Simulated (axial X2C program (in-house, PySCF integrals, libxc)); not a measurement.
**TaSi⁺: from the state search to constants**

What are the state, bond length, wavenumber and bond energy of TaSi⁺, and what does spin–orbit coupling change?

Program: an in-house X2C program for linear molecules on PySCF integrals. Level of theory: all-electron X2C, Ta dyall-cv3z, Si dyall-v3z. These are calculated values, not measurements.

## (1) Input

Contents of task.json:

```json
{"zs": [73, 14], "q": 1, "bas": ["dyall-cv3z", "dyall-v3z"], "levels": ["PBE0", "HF", "LDA"], "cc": true, "r0": 2.62, "thr": -1.0, "nmax": 90, "npts": 10, "nst": 2, "ntry": 6}
```

Keys: zs atomic numbers; q charge; bas basis sets; levels methods (HF also brings MP2); cc coupled cluster on or off; r0 starting distance in Å; thr threshold in hartree for freezing inner shells (an s shell follows its p shell); nmax most natural virtual spinors; npts points asked for on the curve; nst determinants followed; ntry starts of the search.

On the command line:

```sh
python so2c.py task.json out
```

Spin-free means the one-electron spin-free X2C Hamiltonian; two-component (2c) means X2C with spin–orbit coupling and atomic mean-field two-electron Coulomb and Gaunt terms. Basis: Ta dyall-cv3z contracted to [13s14p9d7f4g], Si dyall-v3z contracted to [8s7p2d1f]; Gaussian nuclei, density fitting. Masses: Ta 180.948 u, Si 27.977 u.

Notation: σ, π±, δ± give the projection m of an orbital's angular momentum (0, ±1, ±2), α and β its spin, Λ and M_S the sums; ω is the projection of a spinor's total angular momentum and Ω the sum. Logs are in hartree.

The results follow Hamiltonian by Hamiltonian and level by level.

## (2) Which state to follow

PBE0 moves the distance from 2.620 Å to 2.452 Å and compares determinants there.

Spin-free determinants:

| ΔE (eV) | state | open shells |
| --- | --- | --- |
| 0.00 | M_S = 2, Λ = 2 | beyond closed shells: σα, π+α, π-α, δ+α |
| 0.47 | M_S = 3, Λ = 0 | beyond closed shells: 2 × σα, π+α, π-α, δ+α, δ-α |
| 0.52 | M_S = 2, Λ = 0 | beyond closed shells: π+α, π-α, δ+α, δ-α |
| 0.69 | M_S = 2, Λ = 3 | beyond closed shells: 2 × σα, π+α, π+β, π-α, δ+α |
| 0.69 | M_S = 2, Λ = 1 | beyond closed shells: 2 × σα, π+α, π-α, π-β, δ+α |
| 0.73 | M_S = 1, Λ = 1 | beyond closed shells: π+α, π-α, π-β, δ+α |
| 0.73 | M_S = 1, Λ = 3 | beyond closed shells: π+α, π+β, π-α, δ+α |

Two-component determinants:

```tsv
ΔE (eV)	state	open shells
0.00	Ω = 4	excess of +ω over −ω: ω = 3/2, ω = 5/2
0.18	Ω = 1	excess of +ω over −ω: 2 × ω = 1/2
0.22	Ω = 3	excess of +ω over −ω: ω = 1/2, ω = 5/2
0.25	Ω = 2	excess of +ω over −ω: 2 × ω = -1/2, 2 × ω = 3/2
0.26	Ω = 1	excess of +ω over −ω: ω = -1/2, ω = 3/2
0.29	Ω = 1	excess of +ω over −ω: ω = -1/2, ω = 3/2
0.29	Ω = 2	excess of +ω over −ω: ω = -1/2, ω = 5/2
```

## (3) PBE0, spin-free

State followed: M_S = 2, Λ = 2 (beyond closed shells: σα, π+α, π-α, δ+α). The scan is laid around 2.452 Å, a first estimate of the minimum, and this SCF restarts from the orbitals of the search.

The SCF at the reference distance of 2.452 Å:

```text
spin-free X2C-1e  PBE0
basis functions 231  fitting functions 1204  grid points 5080
iter        total energy     max residual
   1     -15894.900245621     2.40e-06
   2     -15894.900245620     4.69e-06
converged
one-electron -22239.62942616  Coulomb 6465.36885619  exact exchange -83.93129537  xc functional -257.27082300  nuclear repulsion 220.56244272
```

Along the bond, energies from the lowest point:

| R (Å) | E (eV) | μ (D) | HOMO (eV) | LUMO (eV) | iterations |
| --- | --- | --- | --- | --- | --- |
| 2.133 | 0.9396 | -0.23 | -11.34 | -9.28 | 13 |
| 2.231 | 0.3907 | -0.09 | -11.35 | -9.12 | 13 |
| 2.305 | 0.1545 | 0.05 | -11.35 | -9.04 | 12 |
| 2.378 | 0.0327 | 0.21 | -11.34 | -8.97 | 13 |
| 2.452 | 0.0000 | 0.39 | -11.33 | -8.89 | 2 |
| 2.538 | 0.0470 | 0.63 | -11.30 | -8.81 | 14 |
| 2.624 | 0.1608 | 0.89 | -11.26 | -8.73 | 14 |
| 2.734 | 0.3747 | 1.25 | -11.19 | -8.62 | 14 |
| 2.869 | 0.6963 | 1.71 | -11.05 | -8.50 | 16 |
| 3.065 | 1.2104 | 2.38 | -10.71 | -8.32 | 19 |

Dipoles are positive if Si is the positive end and refer to the centre of mass.

Outer orbitals at the reference distance:

| symmetry | occupied | ε (eV) | atomic character |
| --- | --- | --- | --- |
| φ+α | yes | -34.88 | 100% Ta f |
| δ+α | yes | -34.80 | 100% Ta f |
| φ-α | yes | -34.78 | 100% Ta f |
| δ-α | yes | -34.76 | 100% Ta f |
| π+α | yes | -34.73 | 100% Ta f |
| π-α | yes | -34.72 | 100% Ta f |
| σα | yes | -34.70 | 100% Ta f |
| φ-β | yes | -34.62 | 100% Ta f |
| φ+β | yes | -34.62 | 100% Ta f |
| δ+β | yes | -34.54 | 100% Ta f |
| δ-β | yes | -34.54 | 100% Ta f |
| π+β | yes | -34.46 | 100% Ta f |
| π-β | yes | -34.46 | 100% Ta f |
| σβ | yes | -34.44 | 100% Ta f |
| σα | yes | -18.47 | 59% Si s, 13% Ta d, 12% Ta s |
| σβ | yes | -17.29 | 63% Si s, 12% Ta d, 10% Ta p |
| σα | yes | -12.18 | 46% Ta s, 39% Si p, 7% Si s |
| π+α | yes | -12.13 | 63% Ta d, 27% Si p, 3% Si d |
| π-α | yes | -12.04 | 61% Ta d, 29% Si p, 3% Ta p |
| δ+α | yes | -11.76 | 99% Ta d |
| σα | yes | -11.75 | 68% Ta d, 14% Si p, 11% Ta s |
| σβ | yes | -11.33 | 58% Si p, 20% Ta s, 11% Ta d |
| δ-α | no | -8.89 | 99% Ta d |
| π+β | no | -8.55 | 47% Si p, 43% Ta d, 4% Ta p |
| π-β | no | -8.55 | 47% Si p, 43% Ta d, 4% Ta p |
| π+α | no | -7.87 | 38% Si p, 33% Ta d, 22% Ta p |

PBE0 fields in the half plane through the axis: z from -2.4 to 4.8 Å across, distance from the axis 0.15 to 2.25 Å upwards; Ta lies at z = 0 and Si at z = 2.452 Å; the ELF is damped to zero where the density is low.

log10 density (e/bohr³). Ten even steps from '0' (-4.55 ) to '9' (1.79 ):
```
0011122222222222222111000
0112223333333322222221110
1122233333333333333322210
1122334444444444444333211
1223344555444444444433221
1233445666555555555443322
2233456777655555665544322
2234457898755557875544332
```

ELF. Ten even steps from '0' (0.00 ) to '9' (0.99 ):
```
0000012222211100000000000
0000123343333221223321000
0001223344444433456765200
0011222333346655678998730
0011112333236776689999961
0122123555336872128999983
0222235434536830521999995
1233355525546817580899996
```

Re = 2.447 Å, ωe = 379 cm⁻¹, ωexe = 1.01 cm⁻¹, Be = 0.1162 cm⁻¹, De = 3.29 eV, μ = 0.38 D.

## (4) HF, spin-free

Output at 2.452 Å:

```text
spin-free X2C-1e  HF
basis functions 231  fitting functions 1204  grid points 5080
iter        total energy     max residual
   1     -15889.423308736     6.70e-01
   2     -15889.469343679     2.50e-02
   3     -15889.470461606     2.95e-02
   4     -15889.474227406     3.02e-03
   5     -15889.474748487     3.01e-03
   6     -15889.475046751     2.25e-03
   7     -15889.475344336     1.86e-03
   8     -15889.475627235     1.31e-03
   9     -15889.475805030     8.28e-04
  10     -15889.475929737     7.18e-04
  11     -15889.476001803     6.48e-04
  12     -15889.476054236     4.85e-04
  13     -15889.476071683     4.13e-04
  14     -15889.476096045     1.91e-04
  15     -15889.476102967     5.70e-05
  16     -15889.476103608     4.94e-05
  17     -15889.476103822     3.07e-05
  18     -15889.476103943     2.50e-05
  19     -15889.476104137     1.62e-05
  20     -15889.476104235     5.22e-06
  21     -15889.476104245     2.08e-06
  22     -15889.476104247     1.63e-06
converged
one-electron -22242.60050329  Coulomb 6468.56431929  exact exchange -336.00236297  xc functional 0.00000000  nuclear repulsion 220.56244272
```

No constants are quoted: fits of two degrees disagree.

## (5) LDA, spin-free

Output at 2.452 Å:

```text
spin-free X2C-1e  LDA
basis functions 231  fitting functions 1204  grid points 5080
iter        total energy     max residual
   1     -15884.025888762     1.73e+00
   2     -15884.041321011     2.30e-02
   3     -15883.995846821     4.69e-02
   4     -15884.010981397     3.86e-02
   5     -15884.046711944     4.49e-03
   6     -15884.047056630     9.59e-04
   7     -15884.047073288     7.25e-04
   8     -15884.047086051     6.86e-05
   9     -15884.047086189     1.41e-05
  10     -15884.047086195     4.70e-06
  11     -15884.047086196     7.94e-07
converged
one-electron -22236.93062398  Coulomb 6462.46609400  exact exchange 0.00000000  xc functional -330.14499894  nuclear repulsion 220.56244272
```

Re = 2.452 Å, ωe = 366 cm⁻¹, ωexe = 1.06 cm⁻¹, Be = 0.1157 cm⁻¹, De = 4.55 eV, μ = 1.27 D.

## (6) MP2 and beyond, spin-free

Correlated methods: 8 electrons correlated (frozen shells, counted by type: Ta 5 s, 4 p, 2 d, 1 f; Si 2 s, 1 p), 288 virtual spinors in MP2, 90 natural virtuals in coupled cluster.

Output of the correlated part at 2.452 Å:

```text
correlated 8  virtual 288  natural virtual 90  E(MP2) -0.151470433  MP2 remainder -0.003427412
iter   CCSD correlation   residual
   1     -0.161131329   1.44e-01
   2     -0.168410008   7.32e-02
   3     -0.171904940   4.07e-02
   4     -0.172747255   2.03e-02
   5     -0.173241167   1.01e-02
   6     -0.173362135   4.84e-03
   7     -0.173405777   1.91e-03
   8     -0.173429464   8.26e-04
   9     -0.173424715   3.84e-04
  10     -0.173427297   1.77e-04
  11     -0.173425136   7.56e-05
  12     -0.173425608   3.98e-05
  13     -0.173425559   2.00e-05
  14     -0.173425513   9.02e-06
  15     -0.173425577   4.31e-06
  16     -0.173425581   1.85e-06
(T) -0.011731346  T1 0.0745  D1 0.1327  max T2 0.099
```

T1 in the output is the amplitude norm over the root of the electron number; divide by √2 for the Lee–Taylor value.

MP2: No constants are quoted: the reference is strongly spin-contaminated.

CCSD: Re = 2.456 Å, ωe = 396 cm⁻¹, Be = 0.1153 cm⁻¹, De = 2.77 eV. T1 at Re = 0.053 (Lee–Taylor, the printed value over √2).

CCSD(T): Re = 2.463 Å, ωe = 395 cm⁻¹, Be = 0.1147 cm⁻¹, De = 3.01 eV. T1 at Re = 0.055 (Lee–Taylor, the printed value over √2).

## (7) A higher determinant, spin-free

State: M_S = 3, Λ = 0 (beyond closed shells: 2 × σα, π+α, π-α, δ+α, δ-α).

Output at the reference distance:

```text
spin-free X2C-1e  PBE0
basis functions 231  fitting functions 1204  grid points 5080
iter        total energy     max residual
   1     -15894.882929056     4.35e-06
   2     -15894.882929057     3.53e-06
converged
one-electron -22241.74720584  Coulomb 6467.59383371  exact exchange -83.96119642  xc functional -257.33080323  nuclear repulsion 220.56244272
```

| R (Å) | E above the lowest PBE0 point (eV) |
| --- | --- |
| 2.133 | 1.250 |
| 2.231 | 0.779 |
| 2.305 | 0.583 |
| 2.378 | 0.488 |
| 2.452 | 0.471 |
| 2.538 | 0.525 |
| 2.624 | 0.636 |
| 2.734 | 0.833 |
| 2.869 | 1.119 |

Re = 2.433 Å, ωe = 362 cm⁻¹, ωexe = 1.15 cm⁻¹, Be = 0.1175 cm⁻¹, μ = 1.61 D. Te = 0.47 eV. As a difference of two determinants it need not be a gap between pure terms.

## (8) The spin-free curves together

Energy (eV) of the followed determinant, spin-free, from each level's lowest point:

| R (Å) | PBE0 | HF | MP2 (spin-contaminated) | CCSD | CCSD(T) | LDA |
| --- | --- | --- | --- | --- | --- | --- |
| 2.133 | 0.940 | 0.977 | 0.894 | n/a | n/a | 0.921 |
| 2.231 | 0.391 | 0.415 | 0.325 | 0.440 | 0.468 | 0.387 |
| 2.305 | 0.155 | 0.173 | 0.095 | 0.182 | 0.199 | 0.157 |
| 2.378 | 0.033 | 0.045 | 0.000 | 0.044 | 0.052 | 0.036 |
| 2.452 | 0.000 | 0.000 | 0.025 | 0.000 | 0.000 | 0.000 |
| 2.538 | 0.047 | 0.014 | 0.195 | 0.042 | 0.035 | 0.039 |
| 2.624 | 0.161 | 0.059 | 0.493 | 0.166 | 0.152 | 0.142 |
| 2.734 | 0.375 | 0.123 | 0.876 | 0.397 | 0.378 | 0.337 |
| 2.869 | 0.696 | 0.201 | 1.233 | n/a | n/a | 0.632 |
| 3.065 | 1.210 | 0.314 | 1.611 | n/a | n/a | 1.105 |

(Part 1 of 2 ends here.)

Time and hardware: 13 timed runs behind this (inputs of 2 atoms) needed 4.2 to 97 s of wall time each (median 18 s), on one thread of Arm Neoverse V1. The hosts were shared with other jobs.
